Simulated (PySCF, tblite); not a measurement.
# C₄H₁₀BFS: geometry, infrared bands and NMR shifts

Aim: predict the infrared bands and NMR shifts of C₄H₁₀BFS (`C[BH2-][S@+](C)/C=C/F`).

Computed with tblite 0.8.0 and PySCF 2.14.0, with density-fitted response routines of our own, on a single molecule in the gas phase. Atoms count from 0, in the outputs and in this text.

## (1) The starting structure

17 atoms, charge 0, multiplicity 1; geometry from: force field or distance geometry start.

Bonds of the start (Å): C0–B1 1.60, B1–S2 1.84, S2–C3 1.79, S2–C4 1.76, C4–C5 1.34, C5–F6 1.35, C0–H7 1.11, C0–H8 1.11, C0–H9 1.12, B1–H10 1.19, B1–H11 1.20, C3–H12 1.11, C3–H13 1.11, C3–H14 1.12, C4–H15 1.09, C5–H16 1.08.

## (2) Geometry optimisation with GFN2-xTB

What the job is given:

```
{"job": {"kind": "relax", "xc": "GFN2-xTB", "basis": "xTB"}, "charge": 0, "multiplicity": 1}
C      1.934500    -1.190600    -0.602500
B      1.469700     0.066100     0.279800
S     -0.219200     0.610000    -0.202900
C     -0.617100     2.232800     0.426200
C     -1.434100    -0.558900     0.309300
C     -2.167000    -1.213900    -0.602700
F     -3.088900    -2.116500    -0.200200
H      2.959200    -1.489900    -0.310500
H      1.922000    -0.911800    -1.674700
H      1.229400    -2.040800    -0.432200
H      2.237700     0.958800     0.130700
H      1.464700    -0.252000     1.441800
H     -1.632100     2.527900     0.100600
H      0.135300     2.958400     0.066600
H     -0.599900     2.207100     1.545800
H     -1.579600    -0.744800     1.373100
H     -2.021500    -1.029800    -1.658300
```

Run with:

```sh
> OMP_NUM_THREADS=1 python probes_run.py task.json out
```

One launch serves the whole session: the jobs run in the order shown.

The log of the run:

```text
step      E/eV     max force
  0    -620.39694    2.809
  1    -620.68333    1.704
  2    -620.83174    0.986
  3    -620.88591    0.825
  4    -620.91574    0.397
  5    -620.93304    0.412
  6    -620.94750    0.367
  7    -620.96656    0.394
  8    -620.98227    0.274
  9    -620.99429    0.266
 10    -621.00392    0.274
 11    -621.01277    0.273
 12    -621.02043    0.222
 13    -621.02851    0.221
 14    -621.03744    0.257
 15    -621.04632    0.222
 16    -621.05510    0.287
 17    -621.06467    0.263
 18    -621.07498    0.215
 19    -621.08332    0.174
 20    -621.08821    0.129
 21    -621.09098    0.126
 22    -621.09324    0.116
 23    -621.09614    0.156
 24    -621.09911    0.160
 25    -621.10115    0.095
 26    -621.10227    0.072
 27    -621.10314    0.068
 28    -621.10405    0.065
 29    -621.10482    0.069
 30    -621.10533    0.053
 31    -621.10578    0.050
 32    -621.10636    0.075
 33    -621.10705    0.077
 34    -621.10764    0.057
 35    -621.10807    0.050
 36    -621.10849    0.055
 37    -621.10907    0.079
 38    -621.10990    0.090
 39    -621.11091    0.083
 40    -621.11194    0.072
 41    -621.11291    0.085
 42    -621.11377    0.077
 43    -621.11447    0.078
 44    -621.11499    0.055
 45    -621.11538    0.053
 46    -621.11572    0.052
 47    -621.11605    0.048
 48    -621.11635    0.047
 49    -621.11668    0.053
 50    -621.11706    0.055
 51    -621.11752    0.057
 52    -621.11799    0.060
 53    -621.11840    0.051
 54    -621.11879    0.047
 55    -621.11919    0.051
 56    -621.11959    0.067
 57    -621.11990    0.054
 58    -621.12016    0.036
 59    -621.12044    0.045
 60    -621.12081    0.056
 61    -621.12129    0.069
 62    -621.12179    0.068
 63    -621.12224    0.068
 64    -621.12270    0.062
 65    -621.12326    0.083
 66    -621.12404    0.102
 67    -621.12485    0.087
 68    -621.12574    0.058
 69    -621.12638    0.054
 70    -621.12691    0.046
 71    -621.12740    0.051
 72    -621.12807    0.057
 73    -621.12845    0.040
 74    -621.12869    0.032
 75    -621.12887    0.032
 76    -621.12918    0.037
 77    -621.12964    0.056
 78    -621.13010    0.065
 79    -621.13048    0.039
 80    -621.13080    0.040
 81    -621.13105    0.048
 82    -621.13138    0.045
 83    -621.13187    0.041
 84    -621.13222    0.032
 85    -621.13243    0.035
 86    -621.13260    0.029
 87    -621.13285    0.030
 88    -621.13310    0.036
 89    -621.13329    0.030
 90    -621.13342    0.026
 91    -621.13353    0.023
 92    -621.13366    0.026
 93    -621.13379    0.034
 94    -621.13390    0.022
 95    -621.13402    0.025
 96    -621.13418    0.039
 97    -621.13447    0.065
 98    -621.13492    0.097
 99    -621.13538    0.064
100    -621.13564    0.072
101    -621.13580    0.022
102    -621.13585    0.018
103    -621.13590    0.018
104    -621.13594    0.013
105    -621.13598    0.015
106    -621.13601    0.013
107    -621.13603    0.012
108    -621.13607    0.015
109    -621.13611    0.016
110    -621.13616    0.015
111    -621.13619    0.011
112    -621.13621    0.011
113    -621.13624    0.014
114    -621.13629    0.018
115    -621.13634    0.020
116    -621.13639    0.023
117    -621.13645    0.024
118    -621.13653    0.023
119    -621.13664    0.026
120    -621.13678    0.028
121    -621.13689    0.022
122    -621.13696    0.025
123    -621.13701    0.025
124    -621.13704    0.020
125    -621.13708    0.015
126    -621.13712    0.013
127    -621.13715    0.016
128    -621.13717    0.010
```

The steps of the relaxation: (not every step is listed)

```tsv
step	energy from step 0 (eV)	largest force (eV/Å)
0	0.0000	2.8094
1	-0.2864	1.7044
2	-0.4348	0.9862
3	-0.4890	0.8246
4	-0.5188	0.3971
5	-0.5361	0.4125
6	-0.5506	0.3672
7	-0.5696	0.3941
8	-0.5853	0.2741
19	-0.6864	0.1737
30	-0.7084	0.0531
41	-0.7160	0.0845
52	-0.7210	0.0600
63	-0.7253	0.0685
74	-0.7318	0.0323
85	-0.7355	0.0346
96	-0.7372	0.0393
107	-0.7391	0.0124
118	-0.7396	0.0228
123	-0.7401	0.0248
124	-0.7401	0.0197
125	-0.7401	0.0151
126	-0.7402	0.0129
127	-0.7402	0.0159
128	-0.7402	0.0102
```

Distances of close pairs at the start and the end, largest changes first:

```tsv
bond	before (Å)	after (Å)	change (Å)
B1–S2	1.839	2.051	+0.212
S2–C3	1.785	1.821	+0.035
C3–H14	1.120	1.086	-0.034
C0–H9	1.118	1.090	-0.027
C3–H12	1.106	1.085	-0.021
C3–H13	1.105	1.085	-0.020
C4–C5	1.341	1.322	-0.018
C0–H7	1.107	1.088	-0.018
```

The next job starts from the end point, and lists it.

## (3) Infrared spectrum with GFN2-xTB

What the job is given:

```
{"job": {"kind": "ir", "xc": "GFN2-xTB", "basis": "xTB"}, "charge": 0, "multiplicity": 1}
C      1.734439    -1.249411    -0.611034
B      1.443474     0.089544     0.229760
S     -0.280798     0.868835    -0.560664
C     -0.572056     2.231857     0.610777
C     -1.451234    -0.283166     0.084389
C     -1.834102    -1.347316    -0.601049
F     -2.693360    -2.232707    -0.079209
H      2.682661    -1.682147    -0.297751
H      1.811066    -1.066708    -1.682535
H      0.976282    -2.018938    -0.462947
H      2.192778     0.986061     0.028695
H      1.152564    -0.074627     1.369580
H     -1.608835     2.546301     0.545454
H      0.082064     3.045827     0.315060
H     -0.318180     1.906503     1.614951
H     -1.804336    -0.099138     1.086280
H     -1.519425    -1.608739    -1.599666
```

The log of the run:

```text
mode    cm-1     km/mol
  1      59.4      0.71
  2      76.3      3.67
  3     108.5      3.61
  4     149.5      0.10
  5     153.5      1.37
  6     161.6      2.51
  7     189.9      1.90
  8     235.3      0.74
  9     284.1      1.45
 10     317.5      3.49
 11     361.1     22.16
 12     416.2      8.13
 13     677.1      4.47
 14     688.5      4.17
 15     724.2     14.77
 16     811.5     12.94
 17     821.2      9.61
 18     851.0      8.17
 19     928.8      5.21
 20     945.0      6.09
 21     948.4     19.68
 22     954.8     12.87
 23    1039.2    327.59
 24    1057.6     44.99
 25    1096.0    215.64
 26    1161.9      2.46
 27    1215.4     66.09
 28    1237.2      3.14
 29    1310.3      0.33
 30    1405.4      6.42
 31    1429.5      8.43
 32    1442.7      9.12
 33    1525.0      2.12
 34    1528.9      1.23
 35    1670.2     44.53
 36    2478.0    168.54
 37    2506.2    158.99
 38    2992.8     71.48
 39    3004.2     61.06
 40    3028.5     32.98
 41    3037.0      0.98
 42    3052.1      1.82
 43    3065.2      0.88
 44    3092.1      4.90
 45    3102.1     15.15
```

The strongest bands and the atoms that carry them (share of the mass-weighted mode):

```tsv
cm⁻¹	km/mol	atoms
1039	327.6	H10 41 %, H11 27 %, B1 14 %
1058	45.0	H11 32 %, H8 16 %, C0 15 %, H9 14 %
1096	215.6	C5 42 %, F6 36 %
1215	66.1	H11 43 %, H10 42 %, B1 14 %
2478	168.5	H11 92 %
2506	159.0	H10 92 %
2993	71.5	H9 83 %
3004	61.1	H8 80 %
```

## (4) NMR shieldings: PBE0/pcSseg-1

The job, as its differences from that of step 3:

```diff
@@ -1,2 +1,2 @@
-{"job": {"kind": "ir", "xc": "GFN2-xTB", "basis": "xTB"}, "charge": 0, "multiplicity": 1}
+{"job": {"kind": "nmr", "xc": "PBE0", "basis": "pcSseg-1"}, "charge": 0, "multiplicity": 1}
 C      1.734439    -1.249411    -0.611034
```

Method: GIAO PBE0/pcSseg-1 NMR shielding, non-relativistic, gas phase.

The log of the run:

```text
coarse grid: 14344 points
cycle   1  E = -680.6207651201  dE =  6.572e-01  |g| = 6.049e-01  |ddm| = 3.558e+00
cycle   2  E = -680.5785341804  dE =  4.223e-02  |g| = 7.707e-01  |ddm| = 1.220e+00
cycle   3  E = -680.7120076982  dE = -1.335e-01  |g| = 7.522e-02  |ddm| = 6.823e-01
cycle   4  E = -680.7128295460  dE = -8.218e-04  |g| = 3.669e-02  |ddm| = 7.532e-02
cycle   5  E = -680.7131030757  dE = -2.735e-04  |g| = 6.506e-03  |ddm| = 3.113e-02
cycle   6  E = -680.7131124247  dE = -9.349e-06  |g| = 1.578e-03  |ddm| = 7.895e-03
final grid: 133112 points
cycle   7  E = -680.7635921991  dE = -4.305e-05  |g| = 9.519e-03  |ddm| = 3.006e-02
cycle   8  E = -680.7635824134  dE =  9.786e-06  |g| = 1.178e-02  |ddm| = 1.719e-02
cycle   9  E = -680.7636146743  dE = -3.226e-05  |g| = 9.766e-04  |ddm| = 9.314e-03
cycle  10  E = -680.7636148230  dE = -1.487e-07  |g| = 2.481e-04  |ddm| = 7.981e-04
cycle  11  E = -680.7636148320  dE = -8.991e-09  |g| = 7.793e-05  |ddm| = 2.465e-04
cycle  12  E = -680.7636148334  dE = -1.470e-09  |g| = 2.654e-05  |ddm| = 1.090e-04
cycle  13  E = -680.7636148336  dE = -1.589e-10  |g| = 9.303e-06  |ddm| = 2.942e-05
converged SCF energy = -680.7636148336

GIAO shielding tensors (ppm)
atom      isotropic    diamagn.    paramagn.     s11        s22        s33       span
  0 C      188.246     250.456     -62.210    178.989    191.417    194.332     15.343
  1 B      107.901     189.181     -81.280     77.712    107.002    138.988     61.276
  2 S      500.200    1058.907    -558.707    378.953    477.836    643.811    264.858
  3 C      156.136     252.234     -96.098    136.143    143.643    188.623     52.481
  4 C       70.287     263.773    -193.486    -16.325     98.618    128.566    144.891
  5 C       23.349     250.629    -227.280    -74.112     63.105     81.055    155.167
  6 F      276.539     469.036    -192.497    167.371    270.492    391.755    224.384
  7 H       31.367      29.518       1.848     27.085     27.552     39.464     12.379
  8 H       32.008      31.503       0.506     27.854     29.813     38.359     10.505
  9 H       31.753      32.759      -1.006     27.314     31.526     36.420      9.106
 10 H       28.883      31.718      -2.834     25.058     28.555     33.037      7.978
 11 H       29.434      31.882      -2.447     25.110     29.790     33.403      8.293
 12 H       29.416      29.355       0.061     24.280     26.734     37.234     12.954
 13 H       29.355      29.649      -0.295     24.697     26.210     37.157     12.461
 14 H       29.260      30.918      -1.658     24.974     27.741     35.064     10.090
 15 H       26.396      32.660      -6.264     23.120     26.233     29.835      6.716
 16 H       24.869      30.610      -5.741     22.091     22.945     29.570      7.479
```

Wall time 70 s (1 thread of Intel Xeon at 2.50GHz, shared host); peak memory 0.8 GiB.

Shifts follow as δ = σ(reference) − σ, with reference shieldings (ppm) from runs at the same level and on the same kind of geometry: 1H TMS 31.72, 13C TMS 186.9, 19F CFCl3 170.9, 11B BF3·OEt2 100.1, 33S CS2 504. The references are single molecules in the gas phase, so shifts against H2O, NH3, PH3, H3PO4 or CFCl3 are not on the usual liquid scales and can be off by tens of ppm. Atoms listed in one row are averaged.

```tsv
atoms	environment	σ (ppm)	δ (ppm)	δ scaled to CDCl3
C5	alkene CH	23.3	163.6	157.7
C4	alkene CH	70.3	116.6	107.5
C3	methyl carbon bonded to S	156.1	30.8	23.7
C0	methyl carbon bonded to B	188.2	-1.3	-3.2
H16	hydrogen on an alkene CH	24.87	6.85	6.56
H15	hydrogen on an alkene CH	26.40	5.32	5.12
H10	hydrogen on a boron bonded to C, S	28.88	2.83	–
H12, H13, H14	hydrogen on a methyl carbon bonded to S	29.34	2.37	2.34
H11	hydrogen on a boron bonded to C, S	29.43	2.28	–
H7, H8, H9	hydrogen on a methyl carbon bonded to B	31.71	0.01	0.11
B1	boron bonded to C, S, 2 H	107.9	-7.8	–
S2	sulfur bonded to 2 C, B	500	4	–
F6	vinylic fluorine	276.5	-105.6	–
```

The scaled column applies a straight-line fit of computed shieldings to shifts measured in CDCl3, with any fitted terms for Cl, Br or S neighbours, and one for carbons that bear F (root-mean-square error 0.16 ppm for H, 1.9 ppm for C).

The run also stored atomic charges by several schemes (e):

```tsv
atoms	Mulliken	IAO	Hirshfeld	ESP fit
C0	-0.50	-0.55	-0.21	-0.58
B1	-0.01	-0.29	-0.05	0.39
S2	0.09	0.53	0.26	0.10
C3	-0.35	-0.50	-0.09	-0.60
C4	-0.33	-0.33	-0.07	-0.30
C5	0.30	0.16	0.06	0.06
F6	-0.26	-0.25	-0.07	-0.14
```

Mayer bond orders: C0–B1 1.00, B1–S2 0.51, S2–C3 0.97, S2–C4 0.97, C4–C5 1.85, C5–F6 0.96.

## (5) Summary of results

| quantity | value |
| --- | --- |
| strongest single infrared mode (GFN2-xTB) | 1039 cm⁻¹, 328 km/mol |
| zero-point energy (GFN2-xTB) | 82.0 kcal/mol |
| 13C shifts against TMS (PBE0/pcSseg-1) | 163.6, 116.6, 30.8, -1.3 ppm |
| 1H shifts against TMS (PBE0/pcSseg-1, means over atoms taken as alike) | 6.85, 5.32, 2.83, 2.37, 2.28, 0.01 ppm |
| 11B shifts against BF3·OEt2 (PBE0/pcSseg-1) | -7.8 ppm |
| 33S shifts against CS2 (PBE0/pcSseg-1) | 4 ppm |
| 19F shifts against CFCl3 (PBE0/pcSseg-1) | -105.6 ppm |

What this shows: Relaxing lowered the energy by 0.740 eV in 128 steps; the close pair that moved most is B1–S2, from 1.839 to 2.051 Å. No mode is imaginary among the 45: a minimum at this level. The strongest single mode, at 1039 cm⁻¹, is carried by H10, H11, B1. Unscaled tight-binding wavenumbers are off by several per cent, some by more. Its intensities can rank the bands wrongly. At PBE0/pcSseg-1: The largest span, 265 ppm, is at S2, where the paramagnetic term is -559 ppm.
